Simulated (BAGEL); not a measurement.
# CH6B2O (SMILES BCOB): HF/STO-3G (density fitting with qzvpp-jkfit)

What is the vertical singlet–triplet gap of CH6B2O at HF/STO-3G (density fitting with qzvpp-jkfit)? 

Program for the calculation: BAGEL 1.2.2.

### Step 1. The system as given

CH6B2O has 10 atoms, charge 0, and is taken as a singlet. SMILES: `BCOB`. The shape is that of a GFN2-xTB optimisation. This is one conformer, not always the lowest.

Bond lengths: B1–C2 1.569 Å, C2–O3 1.421 Å, O3–B4 1.319 Å, B1–H5 1.167 Å, B1–H6 1.166 Å, C2–H7 1.101 Å, C2–H8 1.099 Å, B4–H9 1.173 Å, B4–H10 1.185 Å. Some angles: B1–C2–O3 116.6°, C2–O3–B4 124.4°, B1–C2–H7 108.0°, B1–C2–H8 110.8°, O3–C2–H7 109.4°, O3–C2–H8 106.2°, C2–B1–H5 117.8°, C2–B1–H6 120.8°, O3–B4–H9 115.4°, O3–B4–H10 122.9°.

### Step 2. A single-point energy at HF/STO-3G (density fitting with qzvpp-jkfit)

The input, calc.json:

```json
{ "bagel" : [

{
  "title" : "molecule",
  "basis" : "sto-3g",
  "df_basis" : "qzvpp-jkfit",
  "angstrom" : true,
  "geometry" : [
    { "atom" : "B", "xyz" : [      -0.714780,      -1.414140,       0.043980 ] },
    { "atom" : "C", "xyz" : [      -0.610500,       0.028570,      -0.564410 ] },
    { "atom" : "O", "xyz" : [       0.685350,       0.610680,      -0.600540 ] },
    { "atom" : "B", "xyz" : [       1.292280,       1.143570,       0.442450 ] },
    { "atom" : "H", "xyz" : [      -1.758260,      -1.936750,       0.031720 ] },
    { "atom" : "H", "xyz" : [       0.222690,      -1.940870,       0.495890 ] },
    { "atom" : "H", "xyz" : [      -1.290830,       0.685870,      -0.000880 ] },
    { "atom" : "H", "xyz" : [      -0.982530,       0.044050,      -1.598000 ] },
    { "atom" : "H", "xyz" : [       2.369850,       1.559220,       0.238780 ] },
    { "atom" : "H", "xyz" : [       0.786720,       1.219780,       1.511010 ] }
  ]
},

{ "title" : "hf" },

{ "title" : "print", "file" : "orbitals.molden", "orbitals" : true }

]}
```

Command:

```bash
$ BAGEL_NUM_THREADS=1 BAGEL calc.json > calc.out
```

Standard output:

```text
* using 1 threads per process

  ===============================================================
  ===============================================================

  *** Geometry ***

  { "atom" : "B", "xyz" : [     -1.350738,     -2.672337,      0.083110 ] },
  { "atom" : "C", "xyz" : [     -1.153678,      0.053989,     -1.066580 ] },
  { "atom" : "O", "xyz" : [      1.295124,      1.154018,     -1.134856 ] },
  { "atom" : "B", "xyz" : [      2.442055,      2.161034,      0.836109 ] },
  { "atom" : "H", "xyz" : [     -3.322630,     -3.659927,      0.059942 ] },
  { "atom" : "H", "xyz" : [      0.420823,     -3.667713,      0.937096 ] },
  { "atom" : "H", "xyz" : [     -2.439315,      1.296106,     -0.001663 ] },
  { "atom" : "H", "xyz" : [     -1.856713,      0.083242,     -3.019782 ] },
  { "atom" : "H", "xyz" : [      4.478367,      2.946499,      0.451229 ] },
  { "atom" : "H", "xyz" : [      1.486685,      2.305050,      2.855395 ] },

  Number of auxiliary basis functions:      410

  Since a DF basis is specified, we compute 2- and 3-index integrals:
    o Being stored without compression. Storage requirement is 0.002 GB

  Number of basis functions:       26
  Number of electrons      :       30

    * METHOD: MOLECULE                             0.10

  *** RHF ***

  === Nuclear Repulsion ===
   102.9602261903

      * DIIS with orbital gradients will be used.

  === RHF iteration (sto-3g) ===
      0       -163.43859370          0.01656691           0.01
      1       -163.50024707          0.00529518           0.01
      2       -163.50576803          0.00139121           0.01
      3       -163.50628158          0.00014483           0.01
      4       -163.50628758          0.00004091           0.01
      5       -163.50628819          0.00001062           0.01
      6       -163.50628824          0.00000204           0.01
      7       -163.50628824          0.00000069           0.01
      8       -163.50628824          0.00000019           0.01
      9       -163.50628824          0.00000006           0.01
     10       -163.50628824          0.00000001           0.01
     11       -163.50628824          0.00000000           0.01
    * SCF iteration converged.

    * Permanent dipole moment:
           (    0.679726,     0.275083,     0.031315) a.u.

    * METHOD: HF                                   0.15

    * METHOD: PRINT                                0.00

  ===============================================================
```

Run time: 0.42 s. Hardware: 1 thread of Arm Neoverse V2, shared host; peak memory 0.081 GiB.

### Step 3. The triplet, same level

The input, input.json:

```json
{ "bagel": [

{
  "title": "molecule",
  "basis": "sto-3g",
  "df_basis": "qzvpp-jkfit",
  "angstrom": true,
  "geometry": [
    { "atom": "B", "xyz": [      -0.714780,      -1.414140,       0.043980 ] },
    { "atom": "C", "xyz": [      -0.610500,       0.028570,      -0.564410 ] },
    { "atom": "O", "xyz": [       0.685350,       0.610680,      -0.600540 ] },
    { "atom": "B", "xyz": [       1.292280,       1.143570,       0.442450 ] },
    { "atom": "H", "xyz": [      -1.758260,      -1.936750,       0.031720 ] },
    { "atom": "H", "xyz": [       0.222690,      -1.940870,       0.495890 ] },
    { "atom": "H", "xyz": [      -1.290830,       0.685870,      -0.000880 ] },
    { "atom": "H", "xyz": [      -0.982530,       0.044050,      -1.598000 ] },
    { "atom": "H", "xyz": [       2.369850,       1.559220,       0.238780 ] },
    { "atom": "H", "xyz": [       0.786720,       1.219780,       1.511010 ] }
  ]
},

{ "title": "uhf", "nopen": 2 },

{ "title": "print", "file": "orbitals.molden", "orbitals": true }

]}
```

Command:

```bash
$ BAGEL_NUM_THREADS=1 BAGEL input.json > input.out
```

Standard output:

```text
* using 1 threads per process

  ===============================================================
  ===============================================================

  *** Geometry ***

  { "atom" : "B", "xyz" : [     -1.350738,     -2.672337,      0.083110 ] },
  { "atom" : "C", "xyz" : [     -1.153678,      0.053989,     -1.066580 ] },
  { "atom" : "O", "xyz" : [      1.295124,      1.154018,     -1.134856 ] },
  { "atom" : "B", "xyz" : [      2.442055,      2.161034,      0.836109 ] },
  { "atom" : "H", "xyz" : [     -3.322630,     -3.659927,      0.059942 ] },
  { "atom" : "H", "xyz" : [      0.420823,     -3.667713,      0.937096 ] },
  { "atom" : "H", "xyz" : [     -2.439315,      1.296106,     -0.001663 ] },
  { "atom" : "H", "xyz" : [     -1.856713,      0.083242,     -3.019782 ] },
  { "atom" : "H", "xyz" : [      4.478367,      2.946499,      0.451229 ] },
  { "atom" : "H", "xyz" : [      1.486685,      2.305050,      2.855395 ] },

  Number of auxiliary basis functions:      410

  Since a DF basis is specified, we compute 2- and 3-index integrals:
    o Being stored without compression. Storage requirement is 0.002 GB

  Number of basis functions:       26
  Number of electrons      :       30

    * METHOD: MOLECULE                             0.11

  *** Open-shell HF ***

  === Nuclear Repulsion ===
   102.9602261903

      * DIIS with orbital gradients will be used.

  === UHF iteration (sto-3g) ===
      0       -163.18402514          0.03279296           0.02
      1       -163.25900122          0.00929898           0.02
      2       -163.26593611          0.00411367           0.02
      3       -163.26730796          0.00180833           0.02
      4       -163.26806171          0.00098002           0.02
      5       -163.26832756          0.00053791           0.02
      6       -163.26844730          0.00025458           0.02
      7       -163.26847867          0.00017058           0.02
      8       -163.26850244          0.00007488           0.02
      9       -163.26850627          0.00004062           0.02
     10       -163.26850683          0.00002004           0.02
     11       -163.26850696          0.00001489           0.02
     12       -163.26850705          0.00000968           0.02
     13       -163.26850710          0.00000667           0.02
     14       -163.26850713          0.00000471           0.02
     15       -163.26850715          0.00000286           0.02
     16       -163.26850715          0.00000194           0.02
     17       -163.26850716          0.00000116           0.02
     18       -163.26850716          0.00000080           0.02
     19       -163.26850716          0.00000038           0.02
     20       -163.26850716          0.00000018           0.02
     21       -163.26850716          0.00000009           0.02
     22       -163.26850716          0.00000005           0.02
     23       -163.26850716          0.00000004           0.02
     24       -163.26850716          0.00000003           0.02
     25       -163.26850716          0.00000002           0.02
     26       -163.26850716          0.00000001           0.02
     27       -163.26850716          0.00000001           0.02
    * SCF iteration converged.

    * S^2 (UHF) is 2.0123

    * Permanent dipole moment:
           (    0.048220,    -1.339252,     0.353221) a.u.

    * METHOD: UHF                                  0.55

    * METHOD: PRINT                                0.00

  ===============================================================
```

Run time: 0.82 s. Hardware: 1 thread of Arm Neoverse V2, shared host; peak memory 0.081 GiB.

### Step 4. Results

Level: HF/STO-3G (density fitting with qzvpp-jkfit).

```
                                        quantity          value
                           singlet: total energy  -163.50629 Eh
                          singlet: dipole moment         1.87 D
                            singlet: HOMO energy       -9.92 eV
                            singlet: LUMO energy        6.20 eV
                          singlet: HOMO–LUMO gap       16.13 eV
                           triplet: total energy  -163.26851 Eh
                          triplet: dipole moment         3.52 D
                                   triplet: ⟨S²⟩          2.012
vertical energy of the triplet above the singlet       6.470 eV
```

What this shows: At this shape the triplet lies 6.47 eV (624 kJ/mol) above the singlet. In a minimal basis such a difference can be off by several eV, whatever the method.
